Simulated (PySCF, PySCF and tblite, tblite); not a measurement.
# C₆H₁₁NO: a path driven as rotation about a bond, and NMR exchange, part 2 of 2

PySCF and tblite. Atoms count from 0. The steps go on from the part before.

### 8 Shieldings, saddle of leg 1: PBE0/pcSseg-1

The job: settings as JSON, then the geometry in Å.

```
{"job": {"kind": "nmr", "xc": "PBE0", "basis": "pcSseg-1", "pop": false}, "charge": 0, "multiplicity": 1}
C      3.445702     0.081922     0.278787
C      2.184812    -0.368910    -0.417163
O      2.196919    -1.068890    -1.404920
C      0.941879     0.116545     0.209689
C     -0.253682    -0.193262    -0.284944
N     -1.463262     0.258805     0.296306
C     -2.260035    -0.872330     0.739152
C     -2.194155     1.086821    -0.647414
H      3.437691    -0.268045     1.309175
H      3.485601     1.169348     0.291208
H      4.320060    -0.310031    -0.233502
H      1.025524     0.736310     1.089350
H     -0.319901    -0.822132    -1.176728
H     -3.157578    -0.496063     1.228021
H     -1.683028    -1.449927     1.459651
H     -2.557642    -1.534627    -0.088208
H     -2.487846     0.540051    -1.556545
H     -1.569338     1.931488    -0.933452
H     -3.091721     1.462930    -0.158465
```

The program printed:

```text
coarse grid: 15488 points
cycle   1  E = -364.5294636947  dE =  1.051e+00  |g| = 8.129e-01  |ddm| = 3.802e+00
cycle   2  E = -364.1509036811  dE =  3.786e-01  |g| = 1.604e+00  |ddm| = 2.925e+00
cycle   3  E = -364.6591046292  dE = -5.082e-01  |g| = 1.906e-01  |ddm| = 2.318e+00
cycle   4  E = -364.6671107471  dE = -8.006e-03  |g| = 5.967e-02  |ddm| = 2.181e-01
cycle   5  E = -364.6678530210  dE = -7.423e-04  |g| = 2.060e-02  |ddm| = 6.016e-02
cycle   6  E = -364.6679426343  dE = -8.961e-05  |g| = 6.298e-03  |ddm| = 1.841e-02
cycle   7  E = -364.6679507451  dE = -8.111e-06  |g| = 2.416e-03  |ddm| = 6.104e-03
final grid: 148544 points
cycle   8  E = -364.7245786652  dE = -1.474e-05  |g| = 1.460e-02  |ddm| = 2.965e-02
cycle   9  E = -364.7244756888  dE =  1.030e-04  |g| = 2.701e-02  |ddm| = 3.706e-02
cycle  10  E = -364.7246231607  dE = -1.475e-04  |g| = 2.962e-03  |ddm| = 2.646e-02
cycle  11  E = -364.7246249503  dE = -1.790e-06  |g| = 4.348e-04  |ddm| = 2.674e-03
cycle  12  E = -364.7246249883  dE = -3.807e-08  |g| = 2.008e-04  |ddm| = 5.302e-04
cycle  13  E = -364.7246249973  dE = -8.974e-09  |g| = 4.199e-05  |ddm| = 1.847e-04
cycle  14  E = -364.7246249977  dE = -3.899e-10  |g| = 1.235e-05  |ddm| = 5.076e-05
converged SCF energy = -364.7246249977

GIAO shielding tensors (ppm)
atom      isotropic    diamagn.    paramagn.     s11        s22        s33       span
  0 C      152.642     252.202     -99.560    132.532    135.579    189.814     57.281
  1 C      -14.369     247.284    -261.653   -101.690    -45.336    103.920    205.610
  2 O     -301.933     403.485    -705.418   -877.359   -393.238    364.797   1242.157
  3 C       56.520     259.075    -202.555    -46.509     85.068    131.000    177.509
  4 C       17.851     259.174    -241.323    -87.832     22.655    118.729    206.561
  5 N      210.507     323.609    -113.102    165.818    232.837    232.867     67.049
  6 C      139.819     247.481    -107.662    114.041    121.358    184.060     70.019
  7 C      139.820     247.482    -107.662    114.043    121.357    184.059     70.017
  8 H       29.409      29.319       0.091     26.457     29.147     32.624      6.167
  9 H       29.409      29.320       0.090     26.457     29.147     32.624      6.166
 10 H       29.744      26.945       2.799     26.460     28.068     34.702      8.242
 11 H       25.358      36.330     -10.972     20.317     24.216     31.541     11.225
 12 H       24.761      35.191     -10.429     22.165     23.538     28.582      6.417
 13 H       29.148      29.868      -0.719     25.318     26.651     35.477     10.159
 14 H       29.369      31.063      -1.693     24.948     27.470     35.691     10.742
 15 H       29.774      30.289      -0.514     26.767     27.450     35.107      8.340
 16 H       29.774      30.289      -0.515     26.767     27.450     35.106      8.340
 17 H       29.369      31.063      -1.694     24.948     27.470     35.691     10.743
 18 H       29.149      29.868      -0.720     25.318     26.651     35.477     10.159
```

Wall time 26 s (1 thread of Arm Neoverse V1, shared host); peak memory 0.99 GiB.

This run: HOMO -6.63 eV, LUMO -1.46 eV; dipole 2.60 D.

### 9 Single-point energy: PBE0/pcSseg-1

The job: settings as JSON, then the geometry in Å.

```
{"job": {"kind": "sp", "xc": "PBE0", "basis": "pcSseg-1", "pop": false}, "charge": 0, "multiplicity": 1}
C      3.522829     0.040556     0.224433
C      2.229076    -0.379697    -0.430823
O      2.192496    -1.077539    -1.418605
C      1.018518     0.133319     0.236596
C     -0.199999    -0.151153    -0.222937
N     -1.435855     0.281997     0.330488
C     -1.589389     1.724180     0.275109
C     -1.655209    -0.241215     1.666401
H      3.542164    -0.311796     1.254082
H      3.590528     1.126827     0.235931
H      4.369781    -0.371295    -0.317271
H      1.166658     0.748773     1.113062
H     -0.295662    -0.773892    -1.107198
H     -2.614330     1.971015     0.551067
H     -1.411512     2.058563    -0.745592
H     -0.906388     2.263642     0.948070
H     -0.975947     0.183700     2.420337
H     -1.524874    -1.321917     1.647393
H     -2.680858    -0.017095     1.958594
```

The program printed:

```text
coarse grid: 15488 points
cycle   1  E = -364.5218695975  dE =  1.050e+00  |g| = 8.150e-01  |ddm| = 3.794e+00
cycle   2  E = -364.1292325598  dE =  3.926e-01  |g| = 1.624e+00  |ddm| = 3.087e+00
cycle   3  E = -364.6528583998  dE = -5.236e-01  |g| = 1.876e-01  |ddm| = 2.455e+00
cycle   4  E = -364.6605464476  dE = -7.688e-03  |g| = 6.006e-02  |ddm| = 2.038e-01
cycle   5  E = -364.6613002154  dE = -7.538e-04  |g| = 1.949e-02  |ddm| = 5.721e-02
cycle   6  E = -364.6613797843  dE = -7.957e-05  |g| = 7.183e-03  |ddm| = 2.027e-02
cycle   7  E = -364.6613911768  dE = -1.139e-05  |g| = 2.335e-03  |ddm| = 6.831e-03
cycle   8  E = -364.6613923294  dE = -1.153e-06  |g| = 6.710e-04  |ddm| = 3.152e-03
final grid: 148544 points
cycle   9  E = -364.7187468774  dE = -3.550e-05  |g| = 1.281e-02  |ddm| = 3.942e-02
cycle  10  E = -364.7186769479  dE =  6.993e-05  |g| = 2.299e-02  |ddm| = 3.034e-02
cycle  11  E = -364.7187804352  dE = -1.035e-04  |g| = 3.203e-03  |ddm| = 2.243e-02
cycle  12  E = -364.7187825248  dE = -2.090e-06  |g| = 2.861e-04  |ddm| = 3.078e-03
cycle  13  E = -364.7187825350  dE = -1.019e-08  |g| = 2.108e-04  |ddm| = 5.299e-04
cycle  14  E = -364.7187825454  dE = -1.045e-08  |g| = 4.594e-05  |ddm| = 2.108e-04
cycle  15  E = -364.7187825459  dE = -4.851e-10  |g| = 1.204e-05  |ddm| = 5.472e-05
converged SCF energy = -364.7187825459
```

It took 13 s on 1 thread of Arm Neoverse V1, shared host; peak memory 0.65 GiB.

In short: HOMO -6.47 eV, LUMO -1.54 eV; dipole 3.59 D.

### 10 Barriers, rates and exchange

The job: settings as JSON, then the geometry in Å.

```
{"job": {"smiles": "CC(=O)C=CN(C)C", "charge": 0, "mult": 1, "motion": "rotation", "what": "enamine", "atoms": [4, 5], "drives": [{"terms": [["t", [3, 4, 5, 6], 0.25], ["t", [3, 4, 5, 7], 0.25], ["t", [12, 4, 5, 6], 0.25], ["t", [12, 4, 5, 7], 0.25]], "by": 180, "n": 12}], "flip": [4, 5], "study": "path", "level": {"kind": "nmr", "xc": "PBE0", "basis": "pcSseg-1"}, "fields": [90, 250, 500], "first": 4, "seed": 538, "kind": "path"}, "charge": 0, "multiplicity": 1}
C      3.379623     0.401381    -0.124386
C      2.185582    -0.519198     0.044047
O      2.322051    -1.722520     0.193706
C      0.900905     0.145506     0.006049
C     -0.230514    -0.587078     0.129798
N     -1.502631    -0.156389     0.161327
C     -2.604461    -1.079782     0.093846
C     -1.824820     1.237636    -0.011432
H      3.388348     1.142593     0.672333
H      3.311324     0.923073    -1.076921
H      4.300040    -0.174977    -0.092065
H      0.893019     1.214408    -0.131047
H     -0.100109    -1.656369     0.243641
H     -3.345931    -0.836419     0.859260
H     -2.250159    -2.093933     0.262253
H     -3.093889    -1.038904    -0.885448
H     -1.763293     1.540993    -1.062196
H     -1.137126     1.850678     0.569560
H     -2.837763     1.418552     0.345138
```

The program printed:

```text
stationary points (kcal/mol above the start)
  n  kind          group   xTB      DFT    lowest mode
  0  minimum      C1       0.00     0.00      61.7
  1  saddle       Cs      14.11    15.31    -165.2
  2  saddle       Cs      16.09    18.73    -247.9
  3  minimum      C1       0.00     0.00      61.8

GFN2-xTB energies: T/K, barrier G, reaction G (kcal/mol), k forward, k back (1/s)
 150.00    13.63    -0.01   4.36e-08   4.23e-08
 200.00    13.75    -0.01    0.00391    0.00382
 250.00    13.89    -0.01       3.79       3.72
 298.15    14.04    -0.01        330        325
 350.00    14.20    -0.01   1.05e+04   1.03e+04
 400.00    14.36    -0.01   1.28e+05   1.27e+05
 500.00    14.70    -0.01   4.46e+06   4.42e+06

PBE0/pcSseg-1 + D3(BJ) energies: T/K, barrier G, reaction G (kcal/mol), k forward, k back (1/s)
 150.00    14.84    -0.01   7.58e-10   7.33e-10
 200.00    14.96    -0.01   0.000186   0.000181
 250.00    15.10    -0.01      0.328      0.321
 298.15    15.25    -0.01       41.7       40.9
 350.00    15.41    -0.01   1.76e+03   1.73e+03
 400.00    15.57    -0.01   2.63e+04    2.6e+04
 500.00    15.91    -0.01    1.2e+06   1.19e+06
```

Barriers by level (kcal/mol; entropies in cal/(mol K)). Zero-point and thermal terms come from xTB in every row. ΔG‡ leaves symmetry out; the rate counts one path and all 2 saddles; effective ΔG‡, where given, is the barrier that would give that rate by Eyring's equation alone:

```tsv
level	ΔE‡	with zero-point	ΔH‡	ΔS‡	ΔG‡ (298 K)	ΔE of reaction	k at 298 K (1/s)	effective ΔG‡
GFN2-xTB	14.11	13.40	12.84	-4.0	14.04	0.00	3.3e+02	14.02
PBE0/pcSseg-1 + D3(BJ)	15.31	14.61	14.05	-4.0	15.25	0.00	42	15.24
```

Sites that the driver pairs across this motion, and where their lines would merge (no couplings; faster rotations or exchange between molecules can average them sooner):

```tsv
nucleus	sites: shielding (ppm)	proton frequency (MHz)	spread (Hz)	coalescence (K)	lines at 298 K
$^{13}$C	C6: 140.6; C7: 150.0	90	212	330	2
$^{13}$C	C6: 140.6; C7: 150.0	250	590	345	2
$^{13}$C	C6: 140.6; C7: 150.0	500	1179	357	2
$^{1}$H	H13, H14, H15: 28.62; H16, H17, H18: 28.98	90	32	304	2
$^{1}$H	H13, H14, H15: 28.62; H16, H17, H18: 28.98	250	88	318	2
$^{1}$H	H13, H14, H15: 28.62; H16, H17, H18: 28.98	500	176	327	2
```

### 11 Outcome

The summary covers parts 1 to 2.

| quantity | value |
| --- | --- |
| barrier (PBE0/pcSseg-1 + D3(BJ)) | ΔE‡ 15.3, ΔG‡(298 K) 15.2 kcal/mol |
| barrier (GFN2-xTB) | ΔE‡ 14.1 kcal/mol |
| rate at 298 K | 42 s⁻¹ |
| end of the path | the start, renumbered or mirrored |
| coalescence of $^{13}$C C6 | 357 K at 500 MHz |

What this shows: The barrier is 15.3 kcal/mol at the DFT level (xTB: 14.1); with thermal terms and the count of paths the DFT value gives a rate of 42 s⁻¹ at 298 K. An error of 1.4 kcal/mol changes that rate tenfold. The $^{13}$C lines of C6 and its partners, 1179 Hz apart at 500 MHz, merge at 357 K, so by this path alone the exchange at 298 K is slow for them; other paths were not followed.
